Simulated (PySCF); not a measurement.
# C3H2BBrCl2: core binding energies at several levels of theory

How much do the core binding energies of C3H2BBrCl2 (`ClB(Cl)C1=C(Br)C1`) depend on the level of theory, and what does each level cost?

Computed with PySCF 2.14.0, with density-fitted response routines of our own, on a single molecule in the gas phase. Atoms are numbered from 0 throughout.

### Step 1. The molecule as given

9 atoms, charge 0, multiplicity 1; geometry from: GFN2-xTB. The atoms were then displaced at random by about 0.01 Å, so the start is not that level's minimum.

Bonds of the start (Å): Cl0–B1 1.72, B1–Cl2 1.71, B1–C3 1.47, C3–C4 1.35, C4–Br5 1.84, C4–C6 1.47, C6–C3 1.55, C6–H7 1.08, C6–H8 1.10.

### Step 2. Relaxing the molecule at PBE0-D3(BJ)/def2-SVP

Job settings and geometry (Å):

```
{"job": {"xc": "PBE0", "basis": "def2-SVP", "d3": "d3bj", "grid": 1, "shake": 0.01, "kind": "geom"}, "charge": 0, "multiplicity": 1}
Cl     2.374670     1.797680    -0.056370
B      1.648140     0.241940    -0.074060
Cl     2.651930    -1.142500    -0.166130
C      0.185070     0.092790    -0.010120
C     -1.064190     0.598560     0.052820
Br    -2.151250     2.080020     0.152760
C     -1.030480    -0.875630     0.020640
H     -1.310390    -1.379220    -0.895640
H     -1.245690    -1.430800     0.942370
```

Command:

```
$ OMP_NUM_THREADS=1 python probes_run.py task.json out
```

This one command runs all jobs of the session in turn.

The log of the run:

```text
step   0  E = -3633.47236429  max force = 0.077609
step   1  E = -3633.47682560  max force = 0.007178
step   2  E = -3633.47713133  max force = 0.003843
step   3  E = -3633.47727644  max force = 0.003313
step   4  E = -3633.47738144  max force = 0.002214
step   5  E = -3633.47742673  max force = 0.000684
step   6  E = -3633.47742976  max force = 0.000284
optimisation converged
```

It took 84 s on 1 thread of Arm Neoverse V1, shared host; peak memory 0.55 GiB.

The steps of the relaxation:

| step | energy from step 0 (eV) | largest force component (eV/Å) |
| --- | --- | --- |
| 0 | 0.0000 | 3.9908 |
| 1 | -0.1214 | 0.3691 |
| 2 | -0.1297 | 0.1976 |
| 3 | -0.1337 | 0.1704 |
| 4 | -0.1365 | 0.1138 |
| 5 | -0.1378 | 0.0352 |
| 6 | -0.1378 | 0.0146 |

Distances of close pairs at the start and the end, largest changes first:

| bond | before (Å) | after (Å) | change (Å) |
| --- | --- | --- | --- |
| B1–C3 | 1.472 | 1.520 | +0.048 |
| C3–C4 | 1.349 | 1.310 | -0.039 |
| B1–Cl2 | 1.713 | 1.750 | +0.038 |
| Cl0–B1 | 1.717 | 1.751 | +0.034 |
| C3–C6 | 1.554 | 1.533 | -0.021 |
| C6–H7 | 1.082 | 1.100 | +0.018 |
| C4–Br5 | 1.840 | 1.827 | -0.013 |
| C6–H8 | 1.097 | 1.100 | +0.003 |

The end geometry stands in the next job.

| at the end point | value |
| --- | --- |
| rotational constants (GHz, main isotopes) | 2.295, 0.506, 0.416 |
| dipole moment (D) | 1.54 |

### Step 3. X-ray photoelectron lines: SCAN, X2C

Job settings and geometry (Å):

```
{"job": {"kind": "xps"}, "charge": 0, "multiplicity": 1}
Cl     2.496153     1.668269    -0.050158
B      1.669731     0.125144    -0.086684
Cl     2.599227    -1.351634    -0.220112
C      0.153058     0.073998    -0.005275
C     -1.010805     0.670384     0.069778
Br    -1.941496     2.240538     0.153151
C     -1.107339    -0.798129     0.034405
H     -1.444920    -1.298601    -0.885381
H     -1.351625    -1.347612     0.955731
```

Method: delta-SCF UKS SCAN, pcX-2 on the ionised atom, pcseg-1 elsewhere, spin-free X2C.

The log of the run:

```text
ground state, core basis on atom 0 (Cl), 171 functions
  cycle   1  E = -3662.09930009  |g| = 4.13e-01
  cycle   2  E = -3662.02922735  |g| = 6.41e-01
  cycle   3  E = -3662.13128714  |g| = 1.85e-01
  cycle   4  E = -3662.13988743  |g| = 7.75e-02
  cycle   5  E = -3662.14143973  |g| = 1.96e-02
  cycle   6  E = -3662.14154300  |g| = 3.32e-03
  cycle   7  E = -3662.14154245  |g| = 2.00e-03
  cycle   8  E = -3662.14154551  |g| = 5.23e-04
  cycle   9  E = -3662.14154366  |g| = 2.67e-04
  E(ground) = -3662.28501436 Eh
hole in Cl 1s of atom 0
  cycle   1  E = -3556.92641153  |g| = 5.47e+00
  cycle   2  E = -3555.85448965  |g| = 2.66e+00
  cycle   3  E = -3548.13413972  |g| = 3.01e+00
  cycle   4  E = -3557.97312196  |g| = 5.74e-01
  cycle   5  E = -3557.63809496  |g| = 9.40e-01
  cycle   6  E = -3558.15912249  |g| = 1.53e-01
  cycle   7  E = -3558.16591282  |g| = 1.33e-01
  cycle   8  E = -3558.17538719  |g| = 2.91e-02
  cycle   9  E = -3558.17579425  |g| = 1.42e-02
  cycle  10  E = -3558.17589964  |g| = 3.65e-03
  cycle  11  E = -3558.17590838  |g| = 8.30e-04
  cycle  12  E = -3558.17590818  |g| = 4.79e-04
  E(ion) = -3558.32727804 Eh   <S^2> = 0.7521   hole on atom = 1.000   binding energy = 2828.834 eV
hole in Cl 2p of atom 0
  cycle   1  E = -3654.06175076  |g| = 1.70e+00
  cycle   2  E = -3653.06001179  |g| = 1.78e+00
  cycle   3  E = -3654.14457415  |g| = 7.50e-01
  cycle   4  E = -3654.41281593  |g| = 4.70e-01
  cycle   5  E = -3654.51855721  |g| = 1.51e-01
  cycle   6  E = -3654.52894558  |g| = 5.75e-02
  cycle   7  E = -3654.53052074  |g| = 1.60e-02
  cycle   8  E = -3654.53063898  |g| = 7.83e-03
  cycle   9  E = -3654.53067545  |g| = 3.04e-03
  cycle  10  E = -3654.53067742  |g| = 1.08e-03
  cycle  11  E = -3654.53067854  |g| = 4.81e-04
  E(ion) = -3654.68333624 Eh   <S^2> = 0.7517   hole on atom = 1.001   binding energy = 206.852 eV
  2p3/2 = 206.266 eV   2p1/2 = 207.919 eV
ground state, core basis on atom 1 (B), 160 functions
  cycle   1  E = -3661.95075196  |g| = 5.95e-02
  cycle   2  E = -3661.94919414  |g| = 8.35e-02
  cycle   3  E = -3661.95089162  |g| = 3.63e-02
  cycle   4  E = -3661.95118402  |g| = 1.69e-02
  cycle   5  E = -3661.95125689  |g| = 2.30e-03
  cycle   6  E = -3661.95126371  |g| = 7.22e-04
  cycle   7  E = -3661.95126082  |g| = 1.20e-04
  E(ground) = -3662.11310394 Eh
hole in B 1s of atom 1
  cycle   1  E = -3654.24157172  |g| = 1.18e+00
  cycle   2  E = -3651.07195425  |g| = 2.51e+00
  cycle   3  E = -3654.39311820  |g| = 6.34e-01
  cycle   4  E = -3654.55092914  |g| = 4.47e-01
  cycle   5  E = -3654.67526124  |g| = 1.27e-01
  cycle   6  E = -3654.67640942  |g| = 1.21e-01
  cycle   7  E = -3654.68546454  |g| = 3.32e-02
  cycle   8  E = -3654.68623890  |g| = 1.71e-02
  cycle   9  E = -3654.68654222  |g| = 9.29e-03
  cycle  10  E = -3654.68667748  |g| = 6.84e-03
  cycle  11  E = -3654.68673653  |g| = 2.38e-03
  cycle  12  E = -3654.68673812  |g| = 1.41e-03
  cycle  13  E = -3654.68673732  |g| = 4.68e-04
  E(ion) = -3654.84338750 Eh   <S^2> = 0.9315   hole on atom = 1.000   binding energy = 197.819 eV
ground state, core basis on atom 3 (C), 160 functions
  cycle   1  E = -3661.95806873  |g| = 6.35e-02
  cycle   2  E = -3661.95681095  |g| = 7.27e-02
  cycle   3  E = -3661.95761799  |g| = 5.08e-02
  cycle   4  E = -3661.95829857  |g| = 1.30e-02
  cycle   5  E = -3661.95834161  |g| = 1.01e-03
  cycle   6  E = -3661.95834255  |g| = 3.96e-04
  E(ground) = -3662.11905831 Eh
hole in C 1s of atom 3
  cycle   1  E = -3650.68126762  |g| = 1.53e+00
  cycle   2  E = -3648.75120461  |g| = 2.41e+00
  cycle   3  E = -3651.05771073  |g| = 5.88e-01
  cycle   4  E = -3651.14660028  |g| = 4.63e-01
  cycle   5  E = -3651.26508433  |g| = 1.60e-01
  cycle   6  E = -3651.27544863  |g| = 5.12e-02
  cycle   7  E = -3651.27678162  |g| = 1.69e-02
  cycle   8  E = -3651.27696363  |g| = 5.68e-03
  cycle   9  E = -3651.27700454  |g| = 3.24e-03
  cycle  10  E = -3651.27702206  |g| = 1.54e-03
  cycle  11  E = -3651.27702721  |g| = 7.64e-04
  cycle  12  E = -3651.27702607  |g| = 4.27e-04
  E(ion) = -3651.43516033 Eh   <S^2> = 0.7945   hole on atom = 1.000   binding energy = 290.724 eV
ground state, core basis on atom 4 (C), 160 functions
  cycle   1  E = -3661.96145872  |g| = 6.15e-02
  cycle   2  E = -3661.96077838  |g| = 5.54e-02
  cycle   3  E = -3661.96079012  |g| = 5.45e-02
  cycle   4  E = -3661.96159666  |g| = 9.57e-03
  cycle   5  E = -3661.96162196  |g| = 1.81e-03
  cycle   6  E = -3661.96162240  |g| = 4.10e-04
  E(ground) = -3662.12236562 Eh
hole in C 1s of atom 4
  cycle   1  E = -3650.62114909  |g| = 1.53e+00
  cycle   2  E = -3644.95959218  |g| = 3.00e+00
  cycle   3  E = -3649.85887744  |g| = 1.08e+00
  cycle   4  E = -3650.80029775  |g| = 7.62e-01
  cycle   5  E = -3651.11721439  |g| = 4.49e-01
  cycle   6  E = -3651.20924464  |g| = 1.80e-01
  cycle   7  E = -3651.22536248  |g| = 5.94e-02
  cycle   8  E = -3651.22738391  |g| = 1.53e-02
  cycle   9  E = -3651.22764473  |g| = 9.26e-03
  cycle  10  E = -3651.22780636  |g| = 7.10e-03
  cycle  11  E = -3651.22792292  |g| = 4.80e-03
  cycle  12  E = -3651.22796588  |g| = 2.87e-03
  cycle  13  E = -3651.22797628  |g| = 9.82e-04
  cycle  14  E = -3651.22797445  |g| = 7.03e-04
  cycle  15  E = -3651.22797503  |g| = 2.46e-04
  E(ion) = -3651.38509023 Eh   <S^2> = 0.8658   hole on atom = 1.000   binding energy = 292.176 eV
ground state, core basis on atom 6 (C), 160 functions
  cycle   1  E = -3661.95683013  |g| = 5.73e-02
  cycle   2  E = -3661.95669335  |g| = 2.74e-02
  cycle   3  E = -3661.95633760  |g| = 4.49e-02
  cycle   4  E = -3661.95687765  |g| = 8.82e-03
  cycle   5  E = -3661.95689100  |g| = 6.94e-04
  cycle   6  E = -3661.95689740  |g| = 1.45e-04
  E(ground) = -3662.11686052 Eh
hole in C 1s of atom 6
  cycle   1  E = -3650.66667920  |g| = 1.51e+00
  cycle   2  E = -3649.22612212  |g| = 2.23e+00
  cycle   3  E = -3651.11953107  |g| = 4.65e-01
  cycle   4  E = -3651.13309299  |g| = 4.34e-01
  cycle   5  E = -3651.24352982  |g| = 1.02e-01
  cycle   6  E = -3651.24769239  |g| = 3.92e-02
  cycle   7  E = -3651.24842289  |g| = 2.12e-02
  cycle   8  E = -3651.24863656  |g| = 9.46e-03
  cycle   9  E = -3651.24868769  |g| = 3.39e-03
  cycle  10  E = -3651.24869844  |g| = 1.44e-03
  cycle  11  E = -3651.24870446  |g| = 5.41e-04
  cycle  12  E = -3651.24870060  |g| = 4.09e-04
  E(ion) = -3651.40620932 Eh   <S^2> = 0.7748   hole on atom = 1.000   binding energy = 291.452 eV
```

Run time: 43 s. Hardware: 1 thread of Arm Neoverse V1, shared host; peak memory 0.53 GiB.

The holes in one table. −ε is the ground-state orbital energy:

| hole | stands for | environment | ΔSCF (eV; 2p as the shell's mean) | −ε (eV) | ⟨S²⟩ |
| --- | --- | --- | --- | --- | --- |
| Cl1s on Cl0 | Cl0, Cl2 | chlorine bonded to B | 2828.83 | 2764.0 | 0.752 |
| Cl2p on Cl0 | Cl0, Cl2 | chlorine bonded to B | 206.82 | 193.8 | 0.752 |
| B1s on B1 | B1 | boron bonded to C, 2 Cl | 197.82 (doubtful) | 182.9 | 0.932 |
| C1s on C3 | C3 | fully substituted alkene carbon | 290.72 | 274.5 | 0.794 |
| C1s on C4 | C4 | fully substituted alkene carbon bonded to Br | 292.18 (doubtful) | 276.2 | 0.866 |
| C1s on C6 | C6 | three-membered-ring carbon | 291.45 | 274.9 | 0.775 |

Each hole run stands for the others of its class of like atoms.

Doubtful: the ion did not converge, its hole moved, or its ⟨S²⟩ is well above 0.75.

With the spin-orbit splitting: Cl0 2p3/2 206.27, 2p1/2 207.92 eV. The table gives each 2p level as the mean over the whole 2p shell (two parts 2p3/2, one part 2p1/2), which differs a little from the single hole in the log.

### Step 4. Core-electron binding energies: B3LYP, X2C

Same as in step 3 but for these lines:

```diff
@@ -1,2 +1,2 @@
-{"job": {"kind": "xps"}, "charge": 0, "multiplicity": 1}
+{"job": {"kind": "xps", "xc": "B3LYP"}, "charge": 0, "multiplicity": 1}
 Cl     2.496153     1.668269    -0.050158
```

Level: delta-SCF UKS B3LYP, pcX-2 on the ionised atom, pcseg-1 elsewhere, spin-free X2C.

The log of the run:

```text
ground state, core basis on atom 0 (Cl), 171 functions
  cycle   1  E = -3662.16656030  |g| = 3.84e-01
  cycle   2  E = -3662.12765176  |g| = 5.63e-01
  cycle   3  E = -3662.20251214  |g| = 1.17e-01
  cycle   4  E = -3662.20552678  |g| = 4.70e-02
  cycle   5  E = -3662.20606997  |g| = 1.24e-02
  cycle   6  E = -3662.20610296  |g| = 3.32e-03
  cycle   7  E = -3662.20610625  |g| = 1.11e-03
  cycle   8  E = -3662.20610917  |g| = 1.98e-04
  E(ground) = -3662.20988747 Eh
hole in Cl 1s of atom 0
  cycle   1  E = -3557.08389323  |g| = 5.52e+00
  cycle   2  E = -3557.43060761  |g| = 2.20e+00
  cycle   3  E = -3557.94885454  |g| = 8.62e-01
  cycle   4  E = -3558.19829057  |g| = 4.94e-01
  cycle   5  E = -3558.31834550  |g| = 1.93e-01
  cycle   6  E = -3558.33567090  |g| = 5.43e-02
  cycle   7  E = -3558.33721377  |g| = 1.37e-02
  cycle   8  E = -3558.33730632  |g| = 3.20e-03
  cycle   9  E = -3558.33731208  |g| = 9.82e-04
  cycle  10  E = -3558.33731079  |g| = 3.65e-04
  E(ion) = -3558.34107575 Eh   <S^2> = 0.7511   hole on atom = 1.000   binding energy = 2826.414 eV
hole in Cl 2p of atom 0
  cycle   1  E = -3654.14999673  |g| = 1.66e+00
  cycle   2  E = -3654.07987282  |g| = 1.29e+00
  cycle   3  E = -3654.51677059  |g| = 3.97e-01
  cycle   4  E = -3654.58825817  |g| = 2.33e-01
  cycle   5  E = -3654.61431924  |g| = 7.84e-02
  cycle   6  E = -3654.61716500  |g| = 2.36e-02
  cycle   7  E = -3654.61744498  |g| = 3.69e-03
  cycle   8  E = -3654.61745025  |g| = 1.51e-03
  cycle   9  E = -3654.61745186  |g| = 7.41e-04
  cycle  10  E = -3654.61745228  |g| = 1.25e-04
  E(ion) = -3654.62124958 Eh   <S^2> = 0.7519   hole on atom = 1.001   binding energy = 206.497 eV
  2p3/2 = 205.856 eV   2p1/2 = 207.506 eV
ground state, core basis on atom 1 (B), 160 functions
  cycle   1  E = -3662.01803984  |g| = 3.64e-02
  cycle   2  E = -3662.01786681  |g| = 3.21e-02
  cycle   3  E = -3662.01804838  |g| = 2.06e-02
  cycle   4  E = -3662.01814960  |g| = 7.41e-03
  cycle   5  E = -3662.01816281  |g| = 8.52e-04
  cycle   6  E = -3662.01816080  |g| = 2.36e-04
  E(ground) = -3662.02165847 Eh
hole in B 1s of atom 1
  cycle   1  E = -3654.28994769  |g| = 1.19e+00
  cycle   2  E = -3651.46099561  |g| = 2.40e+00
  cycle   3  E = -3654.51312949  |g| = 5.68e-01
  cycle   4  E = -3654.66876933  |g| = 3.60e-01
  cycle   5  E = -3654.73007391  |g| = 1.28e-01
  cycle   6  E = -3654.73277979  |g| = 2.31e-01
  cycle   7  E = -3654.73910572  |g| = 3.69e-02
  cycle   8  E = -3654.74130473  |g| = 1.33e-01
  cycle   9  E = -3654.74127792  |g| = 2.56e-02
  cycle  10  E = -3654.74062784  |g| = 1.59e-01
[... 30 cycles left out ...]
  cycle  41  E = -3654.49609196  |g| = 1.02e+00
  cycle  42  E = -3654.62604164  |g| = 7.00e-01
  cycle  43  E = -3654.58503528  |g| = 8.12e-01
  cycle  44  E = -3654.54064594  |g| = 9.14e-01
  cycle  45  E = -3654.60983212  |g| = 7.51e-01
  cycle  46  E = -3654.70591349  |g| = 4.16e-01
  cycle  47  E = -3654.74218453  |g| = 1.74e-01
  cycle  48  E = -3654.74174625  |g| = 4.57e-02
  cycle  49  E = -3654.74029714  |g| = 2.70e-02
  cycle  50  E = -3654.73994989  |g| = 1.31e-02
hole again with damping 0.5
  cycle   1  E = -3654.28994769  |g| = 1.19e+00
  cycle   2  E = -3651.46099561  |g| = 2.40e+00
  cycle   3  E = -3652.65299077  |g| = 1.76e+00
  cycle   4  E = -3652.42471447  |g| = 1.76e+00
  cycle   5  E = -3652.76021462  |g| = 1.72e+00
  cycle   6  E = -3646.10660550  |g| = 3.43e+00
  cycle   7  E = -3654.49310103  |g| = 6.02e-01
  cycle   8  E = -3654.58248774  |g| = 4.35e-01
  cycle   9  E = -3654.73460663  |g| = 1.03e-01
  cycle  10  E = -3654.67586319  |g| = 5.40e-01
[... 60 cycles left out ...]
  cycle  71  E = -3654.62196421  |g| = 7.49e-01
  cycle  72  E = -3654.43237628  |g| = 1.11e+00
  cycle  73  E = -3654.69988619  |g| = 4.87e-01
  cycle  74  E = -3654.50780339  |g| = 9.84e-01
  cycle  75  E = -3654.68920624  |g| = 4.88e-01
  cycle  76  E = -3654.73960257  |g| = 1.18e-01
  cycle  77  E = -3654.73628157  |g| = 9.82e-02
  cycle  78  E = -3654.73904759  |g| = 5.14e-02
  cycle  79  E = -3654.74347402  |g| = 3.71e-02
  cycle  80  E = -3654.74400720  |g| = 8.87e-02
hole again, all orbitals by overlap
  cycle   1  E = -3654.28994769  |g| = 1.19e+00
  cycle   2  E = -3653.53161080  |g| = 1.41e+00
  cycle   3  E = -3654.64231567  |g| = 4.10e-01
  cycle   4  E = -3654.68622991  |g| = 3.08e-01
  cycle   5  E = -3654.70116892  |g| = 2.51e-01
  cycle   6  E = -3654.55858880  |g| = 5.65e-01
  cycle   7  E = -3654.73772462  |g| = 5.04e-02
  cycle   8  E = -3654.74002806  |g| = 5.40e-02
  cycle   9  E = -3654.73532216  |g| = 2.58e-01
  cycle  10  E = -3654.73880088  |g| = 2.36e-01
[... 60 cycles left out ...]
  cycle  71  E = -3654.73359327  |g| = 2.34e-01
  cycle  72  E = -3654.73135507  |g| = 2.54e-01
  cycle  73  E = -3654.72959738  |g| = 2.69e-01
  cycle  74  E = -3654.73940734  |g| = 1.65e-01
  cycle  75  E = -3654.74017761  |g| = 1.51e-01
  cycle  76  E = -3654.74116565  |g| = 1.23e-01
  cycle  77  E = -3654.74156257  |g| = 8.01e-02
  cycle  78  E = -3654.74133089  |g| = 1.07e-01
  cycle  79  E = -3654.74167533  |g| = 8.10e-02
  cycle  80  E = -3654.74119675  |g| = 4.34e-02
  E(ion) = -3654.74465561 Eh   <S^2> = 0.8036   hole on atom = 0.993   binding energy = 198.017 eV
ground state, core basis on atom 3 (C), 160 functions
  cycle   1  E = -3662.02345107  |g| = 4.53e-02
  cycle   2  E = -3662.02330739  |g| = 3.18e-02
  cycle   3  E = -3662.02340753  |g| = 2.44e-02
  cycle   4  E = -3662.02354479  |g| = 7.47e-03
  cycle   5  E = -3662.02356203  |g| = 1.13e-03
  cycle   6  E = -3662.02356212  |g| = 1.54e-04
  E(ground) = -3662.02725162 Eh
hole in C 1s of atom 3
  cycle   1  E = -3650.75107341  |g| = 1.53e+00
  cycle   2  E = -3649.25065443  |g| = 2.27e+00
  cycle   3  E = -3651.20135320  |g| = 4.79e-01
  cycle   4  E = -3651.26940430  |g| = 3.39e-01
  cycle   5  E = -3651.33280035  |g| = 1.08e-01
  cycle   6  E = -3651.33768820  |g| = 2.54e-02
  cycle   7  E = -3651.33801129  |g| = 8.66e-03
  cycle   8  E = -3651.33806107  |g| = 2.50e-03
  cycle   9  E = -3651.33806859  |g| = 1.07e-03
  cycle  10  E = -3651.33807130  |g| = 5.33e-04
  cycle  11  E = -3651.33807136  |g| = 1.98e-04
  E(ion) = -3651.34173613 Eh   <S^2> = 0.7701   hole on atom = 1.000   binding energy = 290.768 eV
ground state, core basis on atom 4 (C), 160 functions
  cycle   1  E = -3662.02630337  |g| = 4.86e-02
  cycle   2  E = -3662.02566361  |g| = 5.73e-02
  cycle   3  E = -3662.02631089  |g| = 2.63e-02
  cycle   4  E = -3662.02648003  |g| = 5.46e-03
  cycle   5  E = -3662.02649183  |g| = 5.21e-04
  cycle   6  E = -3662.02649082  |g| = 1.35e-04
  E(ground) = -3662.03045770 Eh
hole in C 1s of atom 4
  cycle   1  E = -3650.69047952  |g| = 1.53e+00
  cycle   2  E = -3647.04859722  |g| = 2.75e+00
  cycle   3  E = -3650.99130958  |g| = 6.20e-01
  cycle   4  E = -3651.24803619  |g| = 2.35e-01
  cycle   5  E = -3651.27630750  |g| = 1.26e-01
  cycle   6  E = -3651.28522138  |g| = 4.85e-02
  cycle   7  E = -3651.28633553  |g| = 2.39e-02
  cycle   8  E = -3651.28663985  |g| = 7.77e-03
  cycle   9  E = -3651.28669107  |g| = 2.63e-03
  cycle  10  E = -3651.28671411  |g| = 1.56e-03
  cycle  11  E = -3651.28672137  |g| = 9.84e-04
  cycle  12  E = -3651.28672531  |g| = 4.37e-04
  E(ion) = -3651.29061031 Eh   <S^2> = 0.7929   hole on atom = 1.000   binding energy = 292.246 eV
ground state, core basis on atom 6 (C), 160 functions
  cycle   1  E = -3662.02206718  |g| = 4.56e-02
  cycle   2  E = -3662.02186792  |g| = 3.59e-02
  cycle   3  E = -3662.02199830  |g| = 2.66e-02
  cycle   4  E = -3662.02216364  |g| = 8.05e-03
  cycle   5  E = -3662.02217845  |g| = 6.02e-04
  cycle   6  E = -3662.02218027  |g| = 2.00e-04
  E(ground) = -3662.02592146 Eh
hole in C 1s of atom 6
  cycle   1  E = -3650.73641012  |g| = 1.52e+00
  cycle   2  E = -3649.77248753  |g| = 2.01e+00
  cycle   3  E = -3651.24557966  |g| = 3.47e-01
  cycle   4  E = -3651.27633570  |g| = 2.41e-01
  cycle   5  E = -3651.30744111  |g| = 6.43e-02
  cycle   6  E = -3651.30921339  |g| = 2.08e-02
  cycle   7  E = -3651.30942946  |g| = 7.25e-03
  cycle   8  E = -3651.30945811  |g| = 2.72e-03
  cycle   9  E = -3651.30946323  |g| = 1.12e-03
  cycle  10  E = -3651.30946223  |g| = 3.25e-04
  E(ion) = -3651.31317624 Eh   <S^2> = 0.7617   hole on atom = 1.000   binding energy = 291.509 eV
```

Run time: 3.6 min. Hardware: 1 thread of Arm Neoverse V1, shared host; peak memory 0.7 GiB.

Why it failed: The run did not converge. Numbers from the part that failed are no properties of the molecule.

[end of part 1 of 4]
